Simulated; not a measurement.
# BiB2P: a single-point run

The task is a single-point run on BiB2P. The structure is shown as the input types it. The cell is built on a prototype (ordering on zincblende) and needn't be the phase found in nature.

Computed with an electronic-structure code (density functional or hybrid calculation with the settings of its input, plane waves (as first typed), unless a step's input says otherwise).

### Step 1. The structure to begin with

It takes space group R3m (No. 160, trigonal). The conventional cell has a = 3.545 Å, b = 3.545 Å, c = 17.534 Å, α = 90.00°, β = 90.00°, γ = 120.00°. P (site symmetry 3m) has 4 B at 1.92 to 2.13 Å in its first shell of neighbours. Around Bi (site symmetry 3m) lie 4 B at 2.25 to 2.39 Å. Around B (site symmetry 3m) lie 3 P at 2.13 Å and 1 Bi at 2.39 Å. B (site symmetry 3m) has 1 P at 1.92 Å and 3 Bi at 2.25 Å in its first shell of neighbours.

The input asks for a charge of -2 e on the cell.

Structure file:

```cif
data_structure
_symmetry_space_group_name_H-M 'R3m:H'
_symmetry_Int_Tables_number 160
_cell_length_a 3.5446
_cell_length_b 3.5446
_cell_length_c 17.5337
_cell_angle_alpha 90.000
_cell_angle_beta 90.000
_cell_angle_gamma 120.000
_cell_volume 190.79
loop_
_atom_site_label
_atom_site_type_symbol
_atom_site_symmetry_multiplicity
_atom_site_Wyckoff_symbol
_atom_site_fract_x
_atom_site_fract_y
_atom_site_fract_z
_atom_site_occupancy
P1 P 3 a 0.00000 0.00000 0.00284 1
Bi1 Bi 3 a 0.33333 0.66667 0.16590 1
B1 B 3 a 0.33333 0.66667 0.30248 1
B2 B 3 a 0.00000 0.00000 0.11211 1
```

### Step 2. Running it

File input.yaml:

```yaml
crystal:
  lattice:
    - [1.7723194799, 1.0232491288, 5.8445653589]
    - [-1.7723194799, 1.0232491288, 5.8445653589]
    - [0.0, -2.0464982576, 5.8445653589]
  atoms:
    - { symbol: P, position: [0.0028378053, 0.0028378053, 0.0028378053] }
    - { symbol: Bi, position: [0.49923274, 0.49923274, 0.49923274] }
    - { symbol: B, position: [0.6358179636, 0.6358179636, 0.6358179636] }
    - { symbol: B, position: [0.1121114912, 0.1121114912, 0.1121114912] }
kpoints:
  mp_grid: { grid: [6, 6, 6] }
hamiltonian:
  xc: r2scan
scf:
  occupations: { method: fermi_dirac, width: 0.02 }
  n_extra_bands: 5
  max_iter: 99
output:
  forces: true
  stress: true
  eigenvalues: true
total_charge: -2
```

Started as:

```bash
$ dft run input.yaml --threads 4 --pin off --max-ram 3686MiB --backend cpu --events-out ev --progress --plain --runs-dir out
```

The program printed:

```text
Warning: RAYON_NUM_THREADS=4 ignored (pool sized by the plan → 4); use --threads N
basis.fft_grid_basis auto: the FFT boxes are laid along the combinations [[1, 0, -1], [0, 1, -1], [0, 0, 1]] of the cell's own vectors, 3.545, 3.545 and 6.193 Å long. The dense box has 27×27×48 points. Along the cell's own vectors, as sized, it would have 48×48×48, 3.16 times as many. Of the 6 symmetry operations that the crystal satisfies within crystal.symmetry.tolerance (time reversal apart; of a slab, those that keep its plane) the dense box along the cell's own vectors carries 6, and the one as laid loses 4 of those. basis.fft_grid_basis: typed keeps the cell's own vectors: state it where this run's energies or levels are differenced outside the engine with another run's, or held beside a run that keeps those vectors.
scf.n_extra_bands = 5 over 14 filled bands (N_el = 28.0): the run solves 19 bands
Engine: dft, aarch64-unknown-linux-gnu
Pseudopotentials: kind: paw
Pseudopotential: P, paw, valence charge 5, recommended cutoff 500 eV (meta_gga), P.paw
Pseudopotential: Bi, paw, valence charge 15, recommended cutoff 500 eV (meta_gga), Bi.paw
Pseudopotential: B, paw, valence charge 3, recommended cutoff 500 eV (meta_gga), B.paw
Functional definition: r2SCAN
  parameter k0 = 0.174
  parameter k1 = 0.065
  parameter a1 = 4.9479
  exchange = r2scan_x(k0 = k0, k1 = k1, a1 = a1)
  correlation = r2scan_c
Crystal: 4 atoms, lattice volume = 63.596 Å³
Basis set: ecut = 500 eV, 1641 PW (Γ), FFT grids on a1−a3, a2−a3, a3, exchange–correlation on 108×108×192 points (64 copies of the dense FFT grid, shifted against one another)
Bands: 19, of which v1, the nominal top of the filled ones, is band 14 counted from 1 (13 counted from 0)
Symmetry: 6 space group operations
Space group: R3m (ITA 160), of the structure as read, at distance tolerance 4.0e-5 Å
k-points: 32 of 216 (time reversal used)
Non-local potential: P, projectors of the file, l = 0: 2, l = 1: 2, l = 2: 2
Non-local potential: Bi, projectors of the file, l = 0: 2, l = 1: 2, l = 2: 2, l = 3: 2
Non-local potential: B, projectors of the file, l = 0: 2, l = 1: 2, l = 2: 1
PAW form: soft (Blöchl's): semilocal exchange-correlation on the pseudo side does not see the compensation charge
PAW frozen core: P, regenerated for the run's functional (the file was generated under x = pbe(κ = 0.804, μ = 0.2195149727645171), c = pbe(β = 0.06672455060314922))
PAW frozen core: Bi, regenerated for the run's functional (the file was generated under x = pbe(κ = 0.804, μ = 0.2195149727645171), c = pbe(β = 0.06672455060314922))
PAW frozen core: B, regenerated for the run's functional (the file was generated under x = pbe(κ = 0.804, μ = 0.2195149727645171), c = pbe(β = 0.06672455060314922))
PAW one-centre angular grid: P, 302 points (default); XC on 160 Gauss nodes
PAW one-centre angular grid: Bi, 590 points (default); XC on 160 Gauss nodes
PAW one-centre angular grid: B, 302 points (default); XC on 160 Gauss nodes
Initial density: superposition of atomic densities (neutral atoms scaled as one to the charged cell's electrons: chi_scale 0, normalization atom), corrected by the library's trained network
Initial wavefunctions: pseudopotential atomic-orbital guess
Functional: x = r2scan, c = r2scan; τ floored in thin density (d = 2e-4 eV/Å³)
SCF iter   1: F=—  HF=-13466.280943 eV  |F-HF|=—  |Δ(HF+E_count)|=         —  Δρ=1.29e-1  dr2=3.33e1  dr2_τ=4.13e-1  ethr=1.77e-3  ⟨swp⟩=7.9  Hψ=3857  notcnv=0
preconditioner: auto → Kerker (q_TF=auto, 2.380 Å⁻¹)  [metal: Δε(μ)=0.050 eV  Ē_g=13.858 eV  σ=0.020 eV  W_gap=0.43  n_scr=16 (ndim 8)  ℏωp=24.6 eV  f_vac=0.000  D(μ)=1.77/eV (n_scr^D=16)]
SCF iter   2: F=—  HF=-13460.003819 eV  |F-HF|=—  |Δ(HF+E_count)|=    6.28e0  Δρ=5.91e-2  dr2=9.23e0  dr2_τ=3.97e-2  ethr=1.77e-3  ⟨swp⟩=4.2  Hψ=1665  notcnv=0  defer=21
SCF iter   3: F=—  HF=-13457.867672 eV  |F-HF|=—  |Δ(HF+E_count)|=    2.14e0  Δρ=1.90e-2  dr2=1.04e0  dr2_τ=3.83e-3  ethr=1.77e-3  ⟨swp⟩=4.1  Hψ=1642  notcnv=0  defer=18
SCF iter   4: F=—  HF=-13457.642289 eV  |F-HF|=—  |Δ(HF+E_count)|=   2.25e-1  Δρ=4.96e-3  dr2=1.80e-2  dr2_τ=7.74e-4  ethr=1.77e-3  ⟨swp⟩=4.6  Hψ=1581  notcnv=0  defer=14
SCF iter   5: F=—  HF=-13457.649002 eV  |F-HF|=—  |Δ(HF+E_count)|=   6.71e-3  Δρ=1.50e-3  dr2=2.97e-3  dr2_τ=9.62e-5  ethr=6.43e-5  ⟨swp⟩=3.2  Hψ=1171  notcnv=0  defer=14
SCF iter   6: F=—  HF=-13457.649431 eV  |F-HF|=—  |Δ(HF+E_count)|=   4.29e-4  Δρ=4.44e-4  dr2=1.45e-4  dr2_τ=9.90e-6  ethr=1.06e-5  ⟨swp⟩=3.0  Hψ=1173  notcnv=0  defer=14
SCF iter   7: F=—  HF=-13457.649472 eV  |F-HF|=—  |Δ(HF+E_count)|=   4.10e-5  Δρ=9.53e-5  dr2=1.03e-5  dr2_τ=4.39e-7  ethr=5.19e-7  ⟨swp⟩=2.1  Hψ=929  notcnv=0  defer=14
SCF iter   8: F=—  HF=-13457.649486 eV  |F-HF|=—  |Δ(HF+E_count)|=   1.39e-5  Δρ=3.06e-5  dr2=1.48e-6  dr2_τ=1.15e-8  ethr=3.67e-8  ⟨swp⟩=2.8  Hψ=944  notcnv=0  defer=14
SCF iter   9: F=—  HF=-13457.649486 eV  |F-HF|=—  |Δ(HF+E_count)|=   4.57e-8  Δρ=8.81e-6  dr2=1.01e-7  dr2_τ=3.34e-9  ethr=5.28e-9  ⟨swp⟩=2.5  Hψ=849  notcnv=0  defer=14
SCF iter  10: F=-13457.649486 eV  HF=-13457.649486 eV  |F-HF|=2.00e-10  |Δ(HF+E_count)|=   5.77e-9  Δρ=2.40e-6  dr2=6.30e-9  dr2_τ=2.49e-10  ethr=3.57e-10  ⟨swp⟩=9.8  Hψ=3616  notcnv=0
SCF 1 converged in 10 iterations: F = -13457.649486 eV  dr2 = 6.30e-9
SCF converged after 10 iterations
Free energy (F): -13457.649486 eV
Harris-Foulkes:  -13457.649486 eV  (|F-HF|=2.00e-10)
Internal energy: -13457.646803 eV  (E = F + TS)
E sigma→0 (E₀):  -13457.648144 eV
Entropy (-TS):   -0.002683 eV (-0.671 meV/atom)
Fermi energy:    12.571847 eV
--- Per-component energies (eV) ---
  E_band       = -60.625217
  E_kinetic    = 500.514942
  E_local      = -1750.280049  (includes V_loc(G=0)·N_el)
  E_nonlocal   = 624.959530
  E_hartree    = 594.029326
  E_xc         = -281.853335
  E_vxc        = -332.598046  (∫ρ·V_xc dr)
  E_paw        = -11426.745909  (= ΣΔE_a)
  E_vpaw       = -310.500705  (= ΣTr[D̂ρ^β])
  E_aug_tail   = -0.000284  (compensation charges beyond the density's cutoff)
  E_vtau       = 19.220293  (kinetic-family band-sum trace: ∫τ·v_τ [+ j·A + Jᵃ·Aᵃ] dr)
  E_ewald      = -1719.018843
  E_core_change = 0.747821  (= ΣΔE_core)
  E_smearing   = -0.002683  (= −TS)
  E_closure    = 0.000000  (closes the sum)
  E_deformation_potential = -32.362528  (in the stress; not in F)
  Σ components = -13457.649486   (vs F -13457.649486, Δ=0.00e0)
--- Forces (eV/Å), atoms counted from 1 ---
  atom   1  P      0.00000000    -0.00000000    -0.39471497
  atom   2  Bi     0.00000000     0.00000000     0.86933262
  atom   3  B      0.00000000     0.00000000     1.92111732
  atom   4  B      0.00000000    -0.00000000    -2.39570963
  max |Σ_I F_I| component: 2.53e-5 eV/Å
--- Stress (GPa, compression-positive) ---
       -2.746401       0.000000       0.000000
        0.000000      -2.746401       0.000000
        0.000000       0.000000       2.010027
  P = ⅓ Tr σ = -1.1609 GPa (-11.609 kbar)
--- Band table (eV; the first three rows and the last of 32) ---
  k-point 0: bands = ["-13.9792", "-13.9792", "-13.9542", "-13.8093", "-13.8093", "-5.7117", "-2.5843", "1.0728", "7.9525", "7.9525", "9.5938", "10.5795", "10.5795", "11.8657", "12.8862", "13.1616", "13.1616", "13.6362", "14.8798"]
  k-point 1: bands = ["-13.9967", "-13.9410", "-13.9189", "-13.8277", "-13.8101", "-5.2797", "-2.3076", "1.4497", "5.9563", "7.4547", "7.9490", "8.9578", "9.4312", "12.4203", "13.0755", "13.4392", "14.4280", "14.6204", "15.5515"]
  k-point 2: bands = ["-14.0305", "-13.8819", "-13.8803", "-13.8352", "-13.7933", "-4.0312", "-1.7017", "1.9784", "3.9548", "4.5745", "6.7429", "7.2066", "8.0405", "11.8730", "12.8773", "14.2510", "15.5841", "16.2087", "16.7958"]
  k-point 31: bands = ["-13.9792", "-13.9792", "-13.9530", "-13.8092", "-13.8092", "-5.2072", "-3.9330", "4.3000", "5.3908", "8.2028", "8.2028", "9.7894", "9.7894", "11.7912", "13.2740", "14.0084", "14.0084", "15.0805", "15.2894"]
```

Run time: 7.4 s. Hardware: 4 threads of Arm Neoverse N1, shared host; peak memory 0.54 GiB.

### Step 3. A second look at the input

The program finished normally. It gives a largest force of 2.4 eV/Å, which is large; a structure far from rest gives such values too, whatever the setting.

The suspect setting: total_charge is -2. The net charge is not the one intended, so the run treats another number of electrons.

To check: delete total_charge (the default then holds).

### Step 4. A check with that setting changed

Level of this run: DFT, r2SCAN, plane waves, PAW.

Besides the cure, the input differs in scf.max_iter.

input.yaml: that of step 2 with these lines changed.

```diff
@@ -17,3 +17,2 @@
   n_extra_bands: 5
-  max_iter: 99
 output:
@@ -22,2 +21 @@
   eigenvalues: true
-total_charge: -2
```

Started as:

```bash
$ dft run input.yaml --threads 4 --pin off --max-ram 3686MiB --backend cpu --events-out ev --progress --plain --runs-dir out
```

Excerpt of the output:

```text
[...]
Basis set: ecut = 500 eV, 1641 PW (Γ), FFT grids on a1−a3, a2−a3, a3, exchange–correlation on 108×108×192 points (64 copies of the dense FFT grid, shifted against one another)
[...]
k-points: 32 of 216 (time reversal used)
[...]
SCF iter   1: F=—  HF=-13481.688129 eV  |F-HF|=—  |Δ(HF+E_count)|=         —  Δρ=6.33e-3  dr2=6.25e-2  dr2_τ=1.79e-1  ethr=1.77e-3  ⟨swp⟩=7.1  Hψ=3638  notcnv=0
preconditioner: auto → none  [insulator: Δε(μ)=0.188 eV  Ē_g=10.565 eV  σ=0.020 eV  W_gap=0.98  n_scr=16 (ndim 8)  ℏωp=18.6 eV  f_vac=0.000  D(μ)=0.02/eV (n_scr^D=0)  ε∞_Penn≈4.1]
SCF iter   2: F=—  HF=-13481.728841 eV  |F-HF|=—  |Δ(HF+E_count)|=   4.07e-2  Δρ=3.63e-3  dr2=1.89e-2  dr2_τ=6.83e-4  ethr=2.40e-4  ⟨swp⟩=4.0  Hψ=1591  notcnv=0  defer=28
[...]
SCF iter   7: F=—  HF=-13481.725337 eV  |F-HF|=—  |Δ(HF+E_count)|=   7.46e-7  Δρ=1.74e-5  dr2=1.14e-7  dr2_τ=5.41e-9  ethr=4.52e-9  ⟨swp⟩=2.1  Hψ=809  notcnv=0  defer=28
SCF iter   8: F=-13481.725337 eV  HF=-13481.725337 eV  |F-HF|=7.79e-10  |Δ(HF+E_count)|=   8.64e-8  Δρ=3.66e-6  dr2=6.34e-9  dr2_τ=4.05e-10  ethr=3.85e-10  ⟨swp⟩=11.5  Hψ=2978  notcnv=0
[...]
SCF converged after 8 iterations
Free energy (F): -13481.725337 eV
[...]
E sigma→0 (E₀):  -13481.725191 eV
[...]
Fermi energy:    11.052006 eV
[...]
  P = ⅓ Tr σ = -0.0479 GPa (-0.479 kbar)
[...]
```

Run time: 5.7 s. Hardware: 4 threads of Arm Neoverse N1, shared host; peak memory 0.53 GiB.

| run | ending | energy change | pressure (GPa) | gap (eV) | force (eV/Å) | cycles | time |
| --- | --- | --- | --- | --- | --- | --- | --- |
| first try | converged | not comparable | -1.2 | 0.00 | 2.40 | 10 | 7.4 s |
| second try | converged | - | 0.0 | 0.09 | 0.01 | 8 | 5.7 s |

### Step 5. Results

| quantity | value |
| --- | --- |
| first try | converged, 10 SCF cycles |
| fault in the input | wrong charge |
| second try | converged, 8 SCF cycles |
| energy (zero set by the potentials) | -13481.7253 eV |
| pressure | -0.05 GPa |
| gap on the mesh | 0.09 eV |
| largest force | 0.006 eV/Å |

What this shows: Both runs converge, but their results differ; in the second, the pressure goes from -1.2 to 0.0 GPa, the mesh shows a spacing of 0.09 eV at the Fermi level, which on a coarse mesh need not be a gap, the largest force goes from 2.40 to 0.01 eV/Å. Only the second answers the question as it was meant. The largest force in the second run is 0.006 eV/Å, so the atoms are close to their relaxed places. The gap of the reference lacks spin-orbit coupling, though the cell holds Bi.
